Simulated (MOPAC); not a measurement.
# PM3 (COSMO dichloromethane) run of C3H7B (SMILES B/C=C/C)

Wanted: a structure relaxation of C3H7B. 

The calculation is run with MOPAC 23.2.5.

4 further runs of the same task are left out: 2 that didn't finish, 2 set aside as unsound or not needed.

### Step 1. The molecule

The species is C3H7B (11 atoms), meant as a singlet with charge 0. SMILES: `B/C=C/C`. The coordinates come from a GFN2-xTB relaxation. The run starts from this shape.

Bond lengths: B1–C2 1.534 Å, C2–C3 1.340 Å, C3–C4 1.493 Å, B1–H5 1.170 Å, B1–H6 1.170 Å, C2–H7 1.087 Å, C3–H8 1.083 Å, C4–H9 1.090 Å, C4–H10 1.090 Å, C4–H11 1.087 Å. Some angles: B1–C2–C3 123.8°, C2–C3–C4 124.6°, B1–C2–H7 120.1°, C3–C2–H7 116.1°, C2–B1–H5 119.7°, C2–B1–H6 120.5°, C2–C3–H8 119.1°, C4–C3–H8 116.3°, C3–C4–H9 110.2°, C3–C4–H10 110.3°.

### Step 2. A structure relaxation at PM3 (COSMO dichloromethane)

mol.xyz reads:

```xyz
11

B     -0.611390     2.025660     0.423890
C     -0.143380     0.571120     0.563670
C      0.049730    -0.252280    -0.476000
C      0.503370    -1.670270    -0.361250
H     -0.817370     2.469680    -0.639210
H     -0.764950     2.693560     1.372350
H      0.048720     0.152520     1.548010
H     -0.128050     0.114230    -1.478940
H     -0.198470    -2.242320     0.245470
H      1.471920    -1.717530     0.137170
H      0.589870    -2.144380    -1.335170
```

run.py reads:

```python
from ase.calculators.mopac import MOPAC
from ase.optimize import BFGS
from ase.io import read

atoms = read("mol.xyz")
calc = MOPAC(label="job", method="PM3", task="1SCF GRADIENTS EPS=8.93 AUX(PRECISION=6) THREADS=1")
atoms.calc = calc
opt = BFGS(atoms, trajectory="opt.traj")
done = opt.run(fmax=0.05, steps=80)
print("converged:", done)
energy = atoms.get_potential_energy()
print("energy / eV: %.6f" % energy)
print("forces (eV/A):")
for sym, f in zip(atoms.get_chemical_symbols(), atoms.get_forces()):
    print(f"{sym:2s} {f[0]:10.5f} {f[1]:10.5f} {f[2]:10.5f}")
print("final positions (A):")
for atom in atoms:
    print(f"{atom.symbol:2s} {atom.x:11.6f} {atom.y:11.6f} {atom.z:11.6f}")
```

Launch:

```console
$ export ASE_MOPAC_COMMAND="mopac PREFIX.mop > /dev/null 2>&1"
$ python run.py
```

The program printed:

```text
Step          Energy          fmax
BFGS:    0         1.334150        1.467483
BFGS:    1         1.278846        1.074064
BFGS:    2         1.246731        0.768147
BFGS:    3         1.226827        0.559012
BFGS:    4         1.217990        0.240164
BFGS:    5         1.212997        0.202828
BFGS:    6         1.210496        0.126451
BFGS:    7         1.209280        0.115480
BFGS:    8         1.208146        0.093202
BFGS:    9         1.207192        0.092439
BFGS:   10         1.206542        0.078486
BFGS:   11         1.206034        0.075848
BFGS:   12         1.205108        0.058787
BFGS:   13         1.205136        0.057293
BFGS:   14         1.204917        0.049443
converged: True
energy / eV: 1.204917
forces (eV/A):
B     0.00128   -0.00453    0.00702
C     0.00208   -0.00311    0.01465
C    -0.00553    0.01331   -0.01343
C     0.00263   -0.00451    0.01564
H     0.00465   -0.01616   -0.01451
H    -0.01318    0.03985    0.00254
H     0.00812   -0.01832    0.02437
H    -0.01069    0.02844   -0.03901
H    -0.01868   -0.03032    0.00777
H     0.03341   -0.01484    0.00500
H    -0.00410    0.01018   -0.01005
final positions (A):
B    -0.589536    1.954028    0.411372
C    -0.141444    0.568518    0.588520
C     0.043138   -0.231084   -0.483275
C     0.491283   -1.632175   -0.360705
H    -0.800426    2.421634   -0.604876
H    -0.752797    2.641886    1.303873
H     0.047829    0.165729    1.589499
H    -0.138289    0.144149   -1.499648
H    -0.214159   -2.214286    0.247895
H     1.468169   -1.685016    0.139166
H     0.586232   -2.133393   -1.331831
```

The calculator wrote job.mop:

```
PM3 1SCF GRADIENTS EPS=8.93 AUX(PRECISION=6) THREADS=1 DISP RELSCF=0.0001 
Title: ASE calculation

 B  -0.5895361660132473 1 1.9540279982016233 1 0.41137218112324253 1
 C  -0.14144394928797915 1 0.5685180517381102 1 0.588520123509869 1
 C  0.043137540773097664 1 -0.23108413349808843 1 -0.48327451496417156 1
 C  0.4912828978060606 1 -1.6321748608799567 1 -0.36070489046229637 1
 H  -0.8004262855407426 1 2.421634437213452 1 -0.6048762653989745 1
 H  -0.7527965054417746 1 2.641885891730238 1 1.30387268641638 1
 H  0.04782944415575069 1 0.16572864216614153 1 1.589499147965725 1
 H  -0.13828917182251776 1 0.14414935741995505 1 -1.4996481583706673 1
 H  -0.21415891943655105 1 -2.2142856514055698 1 0.24789488392056405 1
 H  1.4681686970377812 1 -1.6850163659052382 1 0.13916613269301678 1
 H  0.5862324147084346 1 -2.133393382328799 1 -1.3318313329343223 1
```

Run time: 0.76 s. Hardware: 1 thread of Intel Xeon 6975P-C (Granite Rapids), shared host.

The path in brief:

```tsv
step	energy from the first frame kept (eV)	largest force (eV/Å)
0	0.0000	1.4675
1	-0.0553	1.0741
2	-0.0874	0.7681
3	-0.1073	0.5590
4	-0.1162	0.2402
5	-0.1212	0.2028
6	-0.1237	0.1265
7	-0.1249	0.1155
8	-0.1260	0.0932
9	-0.1270	0.0924
10	-0.1276	0.0785
11	-0.1281	0.0758
12	-0.1290	0.0588
13	-0.1290	0.0573
14	-0.1292	0.0494
```

After the run. Bond lengths: B1–C2 1.467 Å, C2–C3 1.350 Å, C3–C4 1.476 Å, B1–H5 1.138 Å, B1–H6 1.139 Å, C2–H7 1.095 Å, C3–H8 1.099 Å, C4–H9 1.099 Å, C4–H10 1.099 Å, C4–H11 1.097 Å. Some angles: B1–C2–C3 120.4°, C2–C3–C4 122.5°, B1–C2–H7 120.7°, C3–C2–H7 119.0°, C2–B1–H5 123.5°, C2–B1–H6 121.3°, C2–C3–H8 120.6°, C4–C3–H8 116.8°, C3–C4–H9 110.7°, C3–C4–H10 110.7°.

### Step 3. What came out

Level: PM3 (COSMO dichloromethane).

| quantity | value |
| --- | --- |
| total energy at the end | -20.50437 Eh |
| dipole moment | 3.42 D |
| HOMO energy | -10.80 eV |
| LUMO energy | -0.69 eV |
| HOMO–LUMO gap | 10.11 eV |
| heat of formation | 27.8 kcal/mol |

What this shows: At the final geometry: Bond lengths: B1–C2 1.467 Å, C2–C3 1.350 Å, C3–C4 1.476 Å, B1–H5 1.138 Å, B1–H6 1.139 Å, C2–H7 1.095 Å, C3–H8 1.099 Å, C4–H9 1.099 Å, C4–H10 1.099 Å, C4–H11 1.097 Å. Some angles: B1–C2–C3 120.4°, C2–C3–C4 122.5°, B1–C2–H7 120.7°, C3–C2–H7 119.0°, C2–B1–H5 123.5°, C2–B1–H6 121.3°, C2–C3–H8 120.6°, C4–C3–H8 116.8°, C3–C4–H9 110.7°, C3–C4–H10 110.7°. The optimisation took 14 steps and changed the energy by -0.129 eV.
